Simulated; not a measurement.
# RaGe3 (TiAl3 type): from the first guess to the electronic structure, part 2 of 3

Task: find the zero-pressure cell of RaGe3 (TiAl3 type) and describe its electrons. The cell was built by placing the elements on the sites of a structure type; the runs don't test whether it is the stable form.

DFT PBE, scalar-relativistic, plane waves, PAW.

### Step 5. Volume 30.466 Å³/atom, shape and atoms relaxed (PBE, 6×6×6 mesh)

input.yaml reads:

```yaml
crystal:
  lattice:
    - [-2.4868485126, 2.4868485126, 4.9262543595]
    - [2.4868485126, -2.4868485126, 4.9262543595]
    - [2.4868485126, 2.4868485126, -4.9262543595]
  atoms:
    - { symbol: Ra, position: [0.0, 0.0, 0.0] }
    - { symbol: Ge, position: [0.5, 0.5, 0.0] }
    - { symbol: Ge, position: [0.75, 0.25, 0.5] }
    - { symbol: Ge, position: [0.25, 0.75, 0.5] }
basis:
  ecutwfc: 600
  ecutrho_ratio: 5
kpoints:
  mp_grid: { grid: [6, 6, 6] }
hamiltonian:
  xc: pbe
scf:
  occupations: { method: gaussian, width: 0.05 }
output:
  forces: true
  stress: true
  eigenvalues: true
relax:
  f_tol: 0.04
  max_steps: 40
  cell: { stress_tol: 0.4, fix: [volume] }
```

Command:

```sh
$ dft run input.yaml --threads 2 --pin off --max-ram 3072MiB --backend cpu --events-out ev --progress --plain --runs-dir out
```

Standard output:

```text
Warning: RAYON_NUM_THREADS=2 ignored (pool sized by the plan → 2); use --threads N
Engine: dft, aarch64-unknown-linux-gnu
Pseudopotentials: kind: paw
Pseudopotential: Ra, paw, valence charge 20, recommended cutoff 540 eV (normal), Ra.paw
Pseudopotential: Ge, paw, valence charge 14, recommended cutoff 420 eV (normal), Ge.paw
Functional definition: PBE
  parameter kappa = 0.804
  parameter beta = 0.06672455060314922
  exchange = pbe_x(kappa = kappa, mu = beta*pi^2/3)
  correlation = pbe_c(beta = beta)
Crystal: 4 atoms, lattice volume = 121.864 Å³
Basis set: ecut = 600 eV, 4055 PW (Γ), exchange–correlation on 120×120×120 points (8 copies of the dense FFT grid, shifted against one another)
Bands: 38, of which v1, the nominal top of the filled ones, is band 31 counted from 1 (30 counted from 0)
Symmetry: 16 space group operations
Space group: I4/mmm (ITA 139), of the structure as read, at distance tolerance 5.0e-5 Å
k-points: 30 of 216
Non-local potential: Ra, projectors of the file, l = 0: 3, l = 1: 3, l = 2: 3, l = 3: 3
Non-local potential: Ge, projectors of the file, l = 0: 2, l = 1: 2, l = 2: 3, l = 3: 1
PAW form: soft (Blöchl's): semilocal exchange-correlation on the pseudo side does not see the compensation charge
PAW one-centre angular grid: Ra, 590 points (default); XC on 64 Gauss nodes
PAW one-centre angular grid: Ge, 590 points (default); XC on 64 Gauss nodes
Initial density: superposition of atomic densities (chi_scale 0.1, normalization cell, long waves kept (reshape's long-wave potential 0.00 eV rms))
Initial wavefunctions: pseudopotential atomic-orbital guess
Functional: x = pbe(κ = 0.804, μ = 0.2195149727645171), c = pbe(β = 0.06672455060314922)
SCF iter   1: F=—  HF=-28245.200309 eV  |F-HF|=—  |Δ(HF+E_count)|=         —  Δρ=4.68e-2  dr2=6.98e0  ethr=3.10e-3  ⟨swp⟩=10.1  Hψ=5668  notcnv=0  defer=1
preconditioner: auto → Kerker (q_TF=auto, 2.438 Å⁻¹)  [metal: Δε(μ)=0.027 eV  Ē_g=17.997 eV  σ=0.050 eV  W_gap=0.28  n_scr=30 (ndim 8)  ℏωp=23.8 eV  f_vac=0.000  D(μ)=2.70/eV (n_scr^D=14)]
SCF iter   2: F=—  HF=-28243.545427 eV  |F-HF|=—  |Δ(HF+E_count)|=    1.65e0  Δρ=2.62e-2  dr2=2.85e0  ethr=3.10e-3  ⟨swp⟩=3.0  Hψ=2438  notcnv=0  defer=55
SCF iter   3: F=—  HF=-28242.569019 eV  |F-HF|=—  |Δ(HF+E_count)|=   9.76e-1  Δρ=1.24e-2  dr2=4.15e-1  ethr=3.10e-3  ⟨swp⟩=4.0  Hψ=2250  notcnv=0  defer=55
SCF iter   4: F=—  HF=-28242.345702 eV  |F-HF|=—  |Δ(HF+E_count)|=   2.23e-1  Δρ=4.58e-3  dr2=4.44e-2  ethr=6.70e-4  ⟨swp⟩=3.2  Hψ=2397  notcnv=0  defer=54
SCF iter   5: F=—  HF=-28242.333614 eV  |F-HF|=—  |Δ(HF+E_count)|=   1.21e-2  Δρ=1.46e-3  dr2=2.53e-3  ethr=7.16e-5  ⟨swp⟩=3.1  Hψ=2317  notcnv=0  defer=54
SCF iter   6: F=—  HF=-28242.333468 eV  |F-HF|=—  |Δ(HF+E_count)|=   1.46e-4  Δρ=4.27e-4  dr2=3.16e-4  ethr=4.08e-6  ⟨swp⟩=2.0  Hψ=1836  notcnv=0  defer=54
SCF iter   7: F=—  HF=-28242.333448 eV  |F-HF|=—  |Δ(HF+E_count)|=   1.93e-5  Δρ=9.61e-5  dr2=1.64e-5  ethr=5.10e-7  ⟨swp⟩=2.0  Hψ=2016  notcnv=0  defer=54
SCF iter   8: F=—  HF=-28242.333439 eV  |F-HF|=—  |Δ(HF+E_count)|=   9.76e-6  Δρ=6.58e-5  dr2=5.55e-6  ethr=2.65e-8  ⟨swp⟩=2.0  Hψ=1881  notcnv=0  defer=54
SCF iter   9: F=—  HF=-28242.333434 eV  |F-HF|=—  |Δ(HF+E_count)|=   5.03e-6  Δρ=2.12e-5  dr2=8.38e-7  ethr=8.95e-9  ⟨swp⟩=2.0  Hψ=1834  notcnv=0  defer=54
SCF iter  10: F=-28242.333434 eV  HF=-28242.333434 eV  |F-HF|=7.17e-10  |Δ(HF+E_count)|=   2.30e-7  Δρ=5.52e-6  dr2=4.76e-8  ethr=1.61e-10  ⟨swp⟩=11.6  Hψ=6742  notcnv=0
the search or the solves at the SCF's close seem to have found levels that the self-consistency loop had missed (the run counts 1). By its estimate they hold under 1e-12 electrons; where the run keeps them, the occupations were computed again with them
SCF 1 converged in 10 iterations: F = -28242.333434 eV  dr2 = 4.76e-8
relax step   1: F+E_penalty+E_count = -28242.33343376 eV  Δ(F+E_penalty+E_count) = +0.000e0 eV  max|allowed force component| = 2.776e-17 eV/Å  Δτ_max = 0.0000 Å  P = -3.693 GPa  Ω = 121.864 Å³  fix = [volume]  reactions: volume -3.693 GPa  (10 SCF iters, dr2 threshold 1.00e-7 eV, accepted)
Initial density: handed on by an earlier stage of this run
Initial wavefunctions: pseudopotential atomic-orbital guess (no wavefunctions were taken with the density)
iter 1 solved again at ethr=1.41e-7 eV; its pass at ethr=3.10e-3 eV (dr2=8.74e-5 eV) is discarded
SCF iter   1: F=—  HF=-28242.333448 eV  |F-HF|=—  |Δ(HF+E_count)|=         —  Δρ=5.30e-6  dr2=4.47e-8  ethr=1.41e-7  ⟨swp⟩=3.6  Hψ=8165  notcnv=0
preconditioner: auto → Kerker (q_TF=auto, 2.438 Å⁻¹)  [metal: Δε(μ)=0.025 eV  Ē_g=8.788 eV  σ=0.050 eV  W_gap=0.28  n_scr=30 (ndim 8)  ℏωp=15.0 eV  f_vac=0.000  D(μ)=2.71/eV (n_scr^D=14)]
SCF iter   2: F=—  HF=-28242.333434 eV  |F-HF|=—  |Δ(HF+E_count)|=   1.41e-5  Δρ=3.68e-6  dr2=2.67e-8  ethr=7.21e-11  ⟨swp⟩=3.0  Hψ=2888  notcnv=0
SCF iter   3: F=—  HF=-28242.333434 eV  |F-HF|=—  |Δ(HF+E_count)|=   5.16e-9  Δρ=1.51e-6  dr2=4.79e-9  ethr=4.30e-11  ⟨swp⟩=3.0  Hψ=2097  notcnv=0
SCF iter   4: F=-28242.333434 eV  HF=-28242.333434 eV  |F-HF|=9.46e-11  |Δ(HF+E_count)|=  7.39e-10  Δρ=6.61e-7  dr2=4.51e-10  ethr=4.13e-12  ⟨swp⟩=6.4  Hψ=4694  notcnv=0
SCF 2 converged in 4 iterations: F = -28242.333434 eV  dr2 = 4.51e-10
relax step   2: F+E_penalty+E_count = -28242.33343377 eV  Δ(F+E_penalty+E_count) = -7.800e-9 eV  max|allowed force component| = 2.429e-17 eV/Å  Δτ_max = 0.0000 Å  P = -3.693 GPa  Ω = 121.864 Å³  fix = [volume]  reactions: volume -3.693 GPa  stress off target by 2.08e-1 GPa on what of the cell is left free  SCF on the basis re-selected at this cell (its energy is not comparable with the rows above)  (4 SCF iters)
basis re-selected at this cell: Δ(F+E_penalty+E_count) = -7.800e-9 eV, ΔP = +0.000 GPa vs the last step (what re-selecting the basis moved, of the pressure what is left beyond the Pulay correction that the steps carried, after the strain that the cell walked since its last selection, with what the two solves' SCF thresholds leave and, on support functions, any second-order correction that the steps lacked; it is no measure of the basis error at this ecutwfc). This SCF's stress stands 2.08e-1 GPa from its target on what of the cell is left free (relax.cell.stress_tol is 4.00e-1 GPa) and its largest allowed force component is 2.43e-17 eV/Å (relax.f_tol is 4.00e-2 eV/Å): within both
SCF converged after 4 iterations
Free energy (F): -28242.333434 eV
Harris-Foulkes:  -28242.333434 eV  (|F-HF|=9.46e-11)
Internal energy: -28242.330041 eV  (E = F + TS)
E sigma→0 (E₀):  -28242.331737 eV
Entropy (-TS):   -0.003393 eV (-0.848 meV/atom)
Fermi energy:    8.485167 eV
--- Per-component energies (eV) ---
  E_band       = -1020.214694
  E_kinetic    = 649.046094
  E_local      = -9993.032190  (includes V_loc(G=0)·N_el)
  E_nonlocal   = 1729.023341
  E_hartree    = 4158.488805
  E_xc         = -820.977284
  E_vxc        = -382.641672  (∫ρ·V_xc dr)
  E_paw        = -17476.307497  (= ΣΔE_a)
  E_vpaw       = -1339.588966  (= ΣTr[D̂ρ^β])
  E_aug_tail   = 0.000292  (compensation charges beyond the density's cutoff)
  E_ewald      = -6488.571601
  E_smearing   = -0.003393  (= −TS)
  E_closure    = 0.000000  (closes the sum)
  Σ components = -28242.333434   (vs F -28242.333434, Δ=0.00e0)
--- Forces (eV/Å), atoms counted from 1 ---
  atom   1  Ra     0.00000000     0.00000000     0.00000000
  atom   2  Ge    -0.00000000     0.00000000     0.00000000
  atom   3  Ge     0.00000000    -0.00000000     0.00000000
  atom   4  Ge    -0.00000000    -0.00000000    -0.00000000
  max |Σ_I F_I| component: 1.39e-17 eV/Å
--- Stress (GPa, compression-positive) ---
       -3.589014       0.000000       0.000000
        0.000000      -3.589014      -0.000000
        0.000000      -0.000000      -3.900642
  P = ⅓ Tr σ = -3.6929 GPa (-36.929 kbar)
--- Band table (eV; the first three rows and the last of 30) ---
  k-point 0: bands = ["-54.6841", "-54.6776", "-54.6776", "-54.6665", "-54.6663", "-20.6982", "-16.1113", "-16.0936", "-16.0936", "-16.0595", "-16.0505", "-15.9887", "-15.9847", "-15.9731", "-15.9609", "-15.9507", "-15.9507", "-15.9445", "-15.9445", "-15.9381", "-15.9279", "-2.6984", "-2.5536", "-2.5536", "-1.0178", "2.1490", "2.2793", "6.8267", "6.8660", "6.8660", "7.5530", "8.6117", "8.6117", "11.3639", "11.4820", "12.0269", "12.0269", "12.0410"]
[... 3 lines left out ...]
--- Relaxed structure (1 steps of the walk, 1 accepted, 1 SCFs on fresh bases) ---
  F+E_penalty+E_count = -28242.33343377 eV   max|allowed force component| = 2.429e-17 eV/Å   (the final SCF, on the basis selected at the relaxed cell)
  cell:  # Å, volume = 121.8640 Å³
    - [-2.4868485126, 2.4868485126, 4.9262543595]
    - [2.4868485126, -2.4868485126, 4.9262543595]
    - [2.4868485126, 2.4868485126, -4.9262543595]
  atoms:
    - { symbol: Ra, position: [0.0, 0.0, 0.0] }
    - { symbol: Ge, position: [0.5000000000000001, 0.5000000000000001, 0.0] }
    - { symbol: Ge, position: [0.75, 0.25000000000000006, 0.5] }
    - { symbol: Ge, position: [0.25000000000000006, 0.75, 0.5] }
```

It took 19 s on 2 threads of Arm Neoverse V1, shared host; peak memory 0.8 GiB.

Relaxation path:

```tsv
step	energy from step 1 (meV/atom)	largest force component (eV/Å)	pressure (GPa)	volume (Å³/atom)
1	0.0	0.000	-3.69	30.466
2	0.0	0.000	-3.69	30.466
```

Step 1 is the start. Step 2 repeats the geometry before it on a plane-wave basis chosen anew for the final cell, which leaves the energy as it was.

Result: volume 30.466 Å³/atom, pressure -3.69 GPa, no gap.

### Step 6. Volume 28.943 Å³/atom, shape and atoms relaxed (PBE, 6×6×6 mesh)

input.yaml: that of step 5 with these lines changed.

```diff
@@ -2,5 +2,5 @@
   lattice:
-    - [-2.4868485126, 2.4868485126, 4.9262543595]
-    - [2.4868485126, -2.4868485126, 4.9262543595]
-    - [2.4868485126, 2.4868485126, -4.9262543595]
+    - [-2.4446903935, 2.4446903935, 4.8427423896]
+    - [2.4446903935, -2.4446903935, 4.8427423896]
+    - [2.4446903935, 2.4446903935, -4.8427423896]
   atoms:
```

Command:

```sh
$ dft run input.yaml --threads 2 --pin off --max-ram 3072MiB --backend cpu --events-out ev --progress --plain --runs-dir out
```

Standard output:

```text
Warning: RAYON_NUM_THREADS=2 ignored (pool sized by the plan → 2); use --threads N
[... 9 set-up lines as earlier in the session ...]
Crystal: 4 atoms, lattice volume = 115.771 Å³
Basis set: ecut = 600 eV, 3827 PW (Γ), exchange–correlation on 108×108×108 points (8 copies of the dense FFT grid, shifted against one another)
Bands: 38, of which v1, the nominal top of the filled ones, is band 31 counted from 1 (30 counted from 0)
[... 1 set-up line as earlier in the session ...]
Space group: I4/mmm (ITA 139), of the structure as read, at distance tolerance 4.9e-5 Å
k-points: 30 of 216
[... 8 set-up lines as earlier in the session ...]
SCF iter   1: F=—  HF=-28245.308322 eV  |F-HF|=—  |Δ(HF+E_count)|=         —  Δρ=4.82e-2  dr2=6.92e0  ethr=3.10e-3  ⟨swp⟩=9.9  Hψ=5597  notcnv=0  defer=1
preconditioner: auto → Kerker (q_TF=auto, 2.459 Å⁻¹)  [metal: Δε(μ)=0.017 eV  Ē_g=18.098 eV  σ=0.050 eV  W_gap=0.19  n_scr=30 (ndim 8)  ℏωp=24.4 eV  f_vac=0.000  D(μ)=2.04/eV (n_scr^D=10)]
SCF iter   2: F=—  HF=-28243.661898 eV  |F-HF|=—  |Δ(HF+E_count)|=    1.65e0  Δρ=2.70e-2  dr2=2.83e0  ethr=3.10e-3  ⟨swp⟩=3.1  Hψ=2439  notcnv=0  defer=55
SCF iter   3: F=—  HF=-28242.685457 eV  |F-HF|=—  |Δ(HF+E_count)|=   9.76e-1  Δρ=1.28e-2  dr2=4.14e-1  ethr=3.10e-3  ⟨swp⟩=4.0  Hψ=2242  notcnv=0  defer=55
SCF iter   4: F=—  HF=-28242.460726 eV  |F-HF|=—  |Δ(HF+E_count)|=   2.25e-1  Δρ=4.51e-3  dr2=4.11e-2  ethr=6.69e-4  ⟨swp⟩=3.2  Hψ=2389  notcnv=0  defer=53
SCF iter   5: F=—  HF=-28242.449938 eV  |F-HF|=—  |Δ(HF+E_count)|=   1.08e-2  Δρ=1.34e-3  dr2=2.40e-3  ethr=6.63e-5  ⟨swp⟩=3.0  Hψ=2309  notcnv=0  defer=55
SCF iter   6: F=—  HF=-28242.449807 eV  |F-HF|=—  |Δ(HF+E_count)|=   1.31e-4  Δρ=2.98e-4  dr2=1.85e-4  ethr=3.87e-6  ⟨swp⟩=2.2  Hψ=1794  notcnv=0  defer=53
SCF iter   7: F=—  HF=-28242.449814 eV  |F-HF|=—  |Δ(HF+E_count)|=   7.63e-6  Δρ=9.88e-5  dr2=1.37e-5  ethr=2.98e-7  ⟨swp⟩=2.0  Hψ=1837  notcnv=0  defer=53
SCF iter   8: F=—  HF=-28242.449794 eV  |F-HF|=—  |Δ(HF+E_count)|=   2.07e-5  Δρ=6.43e-5  dr2=5.20e-6  ethr=2.21e-8  ⟨swp⟩=2.0  Hψ=1879  notcnv=0  defer=53
SCF iter   9: F=—  HF=-28242.449790 eV  |F-HF|=—  |Δ(HF+E_count)|=   3.61e-6  Δρ=2.16e-5  dr2=8.12e-7  ethr=8.39e-9  ⟨swp⟩=2.0  Hψ=1819  notcnv=0  defer=53
SCF iter  10: F=-28242.449790 eV  HF=-28242.449790 eV  |F-HF|=1.31e-8  |Δ(HF+E_count)|=   8.14e-8  Δρ=4.72e-6  dr2=4.97e-8  ethr=1.61e-10  ⟨swp⟩=11.5  Hψ=6662  notcnv=0
SCF 1 converged in 10 iterations: F = -28242.449790 eV  dr2 = 4.97e-8
relax step   1: F+E_penalty+E_count = -28242.44979006 eV  Δ(F+E_penalty+E_count) = +0.000e0 eV  max|allowed force component| = 2.602e-18 eV/Å  Δτ_max = 0.0000 Å  P = -2.361 GPa  Ω = 115.771 Å³  fix = [volume]  reactions: volume -2.361 GPa  (10 SCF iters, dr2 threshold 1.00e-7 eV, accepted)
[... 2 set-up lines as earlier in the session ...]
iter 1 solved again at ethr=1.21e-7 eV; its pass at ethr=3.10e-3 eV (dr2=7.49e-5 eV) is discarded
SCF iter   1: F=—  HF=-28242.449803 eV  |F-HF|=—  |Δ(HF+E_count)|=         —  Δρ=4.68e-6  dr2=4.81e-8  ethr=1.21e-7  ⟨swp⟩=3.7  Hψ=8151  notcnv=0
preconditioner: auto → Kerker (q_TF=auto, 2.459 Å⁻¹)  [metal: Δε(μ)=0.029 eV  Ē_g=8.907 eV  σ=0.050 eV  W_gap=0.31  n_scr=30 (ndim 8)  ℏωp=15.4 eV  f_vac=0.000  D(μ)=3.30/eV (n_scr^D=22)]
SCF iter   2: F=—  HF=-28242.449790 eV  |F-HF|=—  |Δ(HF+E_count)|=   1.25e-5  Δρ=3.45e-6  dr2=2.84e-8  ethr=7.75e-11  ⟨swp⟩=3.1  Hψ=2804  notcnv=0
SCF iter   3: F=—  HF=-28242.449790 eV  |F-HF|=—  |Δ(HF+E_count)|=   2.66e-9  Δρ=1.94e-6  dr2=9.39e-9  ethr=4.57e-11  ⟨swp⟩=2.4  Hψ=1795  notcnv=0
SCF iter   4: F=-28242.449790 eV  HF=-28242.449790 eV  |F-HF|=3.64e-12  |Δ(HF+E_count)|=  5.46e-11  Δρ=3.20e-7  dr2=1.54e-10  ethr=4.13e-12  ⟨swp⟩=4.1  Hψ=5501  notcnv=0
SCF 2 converged in 4 iterations: F = -28242.449790 eV  dr2 = 1.54e-10
relax step   2: F+E_penalty+E_count = -28242.44979007 eV  Δ(F+E_penalty+E_count) = -1.408e-8 eV  max|allowed force component| = 1.041e-17 eV/Å  Δτ_max = 0.0000 Å  P = -2.361 GPa  Ω = 115.771 Å³  fix = [volume]  reactions: volume -2.361 GPa  stress off target by 2.04e-1 GPa on what of the cell is left free  SCF on the basis re-selected at this cell (its energy is not comparable with the rows above)  (4 SCF iters)
basis re-selected at this cell: Δ(F+E_penalty+E_count) = -1.408e-8 eV, ΔP = +0.000 GPa vs the last step (what re-selecting the basis moved, of the pressure what is left beyond the Pulay correction that the steps carried, after the strain that the cell walked since its last selection, with what the two solves' SCF thresholds leave and, on support functions, any second-order correction that the steps lacked; it is no measure of the basis error at this ecutwfc). This SCF's stress stands 2.04e-1 GPa from its target on what of the cell is left free (relax.cell.stress_tol is 4.00e-1 GPa) and its largest allowed force component is 1.04e-17 eV/Å (relax.f_tol is 4.00e-2 eV/Å): within both
SCF converged after 4 iterations
Free energy (F): -28242.449790 eV
Harris-Foulkes:  -28242.449790 eV  (|F-HF|=3.64e-12)
Internal energy: -28242.445670 eV  (E = F + TS)
E sigma→0 (E₀):  -28242.447730 eV
Entropy (-TS):   -0.004120 eV (-1.030 meV/atom)
Fermi energy:    9.113047 eV
--- Per-component energies (eV) ---
  E_band       = -980.310337
  E_kinetic    = 651.145048
  E_local      = -9811.224199  (includes V_loc(G=0)·N_el)
  E_nonlocal   = 1729.580558
  E_hartree    = 4087.270789
  E_xc         = -822.127378
  E_vxc        = -384.225454  (∫ρ·V_xc dr)
  E_paw        = -17476.625260  (= ΣΔE_a)
  E_vpaw       = -1340.127820  (= ΣTr[D̂ρ^β])
  E_aug_tail   = 0.000286  (compensation charges beyond the density's cutoff)
  E_ewald      = -6600.465514
  E_smearing   = -0.004120  (= −TS)
  E_closure    = -0.000000  (closes the sum)
  Σ components = -28242.449790   (vs F -28242.449790, Δ=0.00e0)
--- Forces (eV/Å), atoms counted from 1 ---
  atom   1  Ra     0.00000000     0.00000000     0.00000000
  atom   2  Ge    -0.00000000     0.00000000     0.00000000
  atom   3  Ge     0.00000000     0.00000000     0.00000000
  atom   4  Ge     0.00000000     0.00000000     0.00000000
  max |Σ_I F_I| component: 1.73e-17 eV/Å
--- Stress (GPa, compression-positive) ---
       -2.259111       0.000000      -0.000000
        0.000000      -2.259111       0.000000
        0.000000      -0.000000      -2.564773
  P = ⅓ Tr σ = -2.3610 GPa (-23.610 kbar)
--- Band table (eV; the first three rows and the last of 30) ---
  k-point 0: bands = ["-53.9396", "-53.9329", "-53.9329", "-53.9217", "-53.9213", "-19.9791", "-15.4768", "-15.4598", "-15.4598", "-15.4290", "-15.4190", "-15.3508", "-15.3457", "-15.3315", "-15.3173", "-15.3115", "-15.3115", "-15.3039", "-15.3039", "-15.2989", "-15.2866", "-2.0373", "-1.8722", "-1.8722", "-0.6049", "2.8188", "2.9716", "7.3465", "7.3592", "7.3592", "8.0590", "9.2241", "9.2241", "12.0472", "12.2820", "12.6863", "12.8708", "12.8708"]
[... 3 lines left out ...]
--- Relaxed structure (1 steps of the walk, 1 accepted, 1 SCFs on fresh bases) ---
  F+E_penalty+E_count = -28242.44979007 eV   max|allowed force component| = 1.041e-17 eV/Å   (the final SCF, on the basis selected at the relaxed cell)
  cell:  # Å, volume = 115.7708 Å³
    - [-2.4446903935, 2.4446903935, 4.8427423896]
    - [2.4446903935, -2.4446903935, 4.8427423896]
    - [2.4446903935, 2.4446903935, -4.8427423896]
  atoms:
    - { symbol: Ra, position: [0.0, 0.0, 0.0] }
    - { symbol: Ge, position: [0.49999999999999994, 0.49999999999999994, 0.0] }
    - { symbol: Ge, position: [0.75, 0.24999999999999997, 0.5] }
    - { symbol: Ge, position: [0.24999999999999997, 0.75, 0.5] }
```

Wall time 17 s (2 threads of Arm Neoverse V1, shared host); peak memory 0.75 GiB.

Relaxation path:

```tsv
step	energy from step 1 (meV/atom)	largest force component (eV/Å)	pressure (GPa)	volume (Å³/atom)
1	0.0	0.000	-2.36	28.943
2	0.0	0.000	-2.36	28.943
```

Step 1 is the start. Step 2 repeats the geometry before it on a plane-wave basis chosen anew for the final cell, which leaves the energy as it was.

In short: volume 28.943 Å³/atom, pressure -2.36 GPa, metallic.

### Step 7. Stepping to 27.496 Å³/atom, shape and atoms relaxed (PBE, 6×6×6 mesh)

input.yaml: that of step 6 with these lines changed.

```diff
@@ -2,5 +2,5 @@
   lattice:
-    - [-2.4446903935, 2.4446903935, 4.8427423896]
-    - [2.4446903935, -2.4446903935, 4.8427423896]
-    - [2.4446903935, 2.4446903935, -4.8427423896]
+    - [-2.4032469568, 2.4032469568, 4.7606461503]
+    - [2.4032469568, -2.4032469568, 4.7606461503]
+    - [2.4032469568, 2.4032469568, -4.7606461503]
   atoms:
```

Command:

```sh
$ dft run input.yaml --threads 2 --pin off --max-ram 3072MiB --backend cpu --events-out ev --progress --plain --runs-dir out
```

Standard output, cut to the lines that bear on the results:

```text
Warning: RAYON_NUM_THREADS=2 ignored (pool sized by the plan → 2); use --threads N
[...]
[... 4 set-up lines as earlier in the session ...]
[...]
Crystal: 4 atoms, lattice volume = 109.982 Å³
[...]
  cell:  # Å, volume = 109.9823 Å³
    - [-2.4032469568, 2.4032469568, 4.7606461503]
    - [2.4032469568, -2.4032469568, 4.7606461503]
    - [2.4032469568, 2.4032469568, -4.7606461503]
  atoms:
    - { symbol: Ra, position: [0.0, 0.0, 0.0] }
    - { symbol: Ge, position: [0.5000000000000001, 0.5000000000000001, 0.0] }
    - { symbol: Ge, position: [0.75, 0.2500000000000001, 0.49999999999999994] }
    - { symbol: Ge, position: [0.2500000000000001, 0.75, 0.49999999999999994] }
```

Run time: 14 s. Hardware: 2 threads of Arm Neoverse V1, shared host; peak memory 0.73 GiB.

The steps of the relaxation:

```tsv
step	energy from step 1 (meV/atom)	largest force component (eV/Å)	pressure (GPa)	volume (Å³/atom)
1	0.0	0.000	-0.67	27.496
2	0.0	0.000	-0.67	27.496
```

Step 1 is the start. Step 2 repeats the geometry before it on a plane-wave basis chosen anew for the final cell, which leaves the energy as it was.

This gives: volume 27.496 Å³/atom, pressure -0.67 GPa, a metal on this mesh.

### Step 8. Next volume: 27.017 Å³/atom, shape and atoms relaxed (PBE, 6×6×6 mesh)

input.yaml: that of step 7 with these lines changed.

```diff
@@ -2,5 +2,5 @@
   lattice:
-    - [-2.4032469568, 2.4032469568, 4.7606461503]
-    - [2.4032469568, -2.4032469568, 4.7606461503]
-    - [2.4032469568, 2.4032469568, -4.7606461503]
+    - [-2.3892311604, 2.3892311604, 4.7328819428]
+    - [2.3892311604, -2.3892311604, 4.7328819428]
+    - [2.3892311604, 2.3892311604, -4.7328819428]
   atoms:
@@ -24,4 +24,4 @@
 relax:
-  f_tol: 0.04
+  f_tol: 0.01
   max_steps: 40
-  cell: { stress_tol: 0.4, fix: [volume] }
+  cell: { stress_tol: 0.1, fix: [volume] }
```

Command:

```sh
$ dft run input.yaml --threads 2 --pin off --max-ram 3072MiB --backend cpu --events-out ev --progress --plain --runs-dir out
```

Standard output, cut to the lines that bear on the results:

```text
Warning: RAYON_NUM_THREADS=2 ignored (pool sized by the plan → 2); use --threads N
[...]
[... 4 set-up lines as earlier in the session ...]
[...]
Crystal: 4 atoms, lattice volume = 108.069 Å³
[...]
    - [-2.4027122161120404, 2.4027122161120404, 4.6799207522071145]
    - [2.4027122161120404, -2.4027122161120404, 4.6799207522071145]
    - [2.4027122161120404, 2.4027122161120404, -4.6799207522071145]
  atoms:
    - { symbol: Ra, position: [-1.1650486854699814e-35, -7.582891291430463e-36, -1.9233378146458737e-35] }
    - { symbol: Ge, position: [0.5, 0.5, 6.778200695934842e-35] }
    - { symbol: Ge, position: [0.7500000000000001, 0.24999999999999994, 0.5000000000000001] }
    - { symbol: Ge, position: [0.24999999999999994, 0.7500000000000001, 0.5000000000000001] }
```

It took 27 s on 2 threads of Arm Neoverse V1, shared host; peak memory 0.74 GiB.

Relaxation path:

```tsv
step	energy from step 1 (meV/atom)	largest force component (eV/Å)	pressure (GPa)	volume (Å³/atom)
1	0.0	0.000	0.00	27.017
2	-0.2	0.000	0.00	27.017
3	-0.4	0.000	-0.02	27.017
4	-0.4	0.000	-0.02	27.017
```

Step 1 is the start. Step 4 repeats the geometry before it on a plane-wave basis chosen anew for the final cell, which leaves the energy as it was.

This gives: volume 27.017 Å³/atom, pressure -0.02 GPa, no gap.

[end of part 2 of 3]
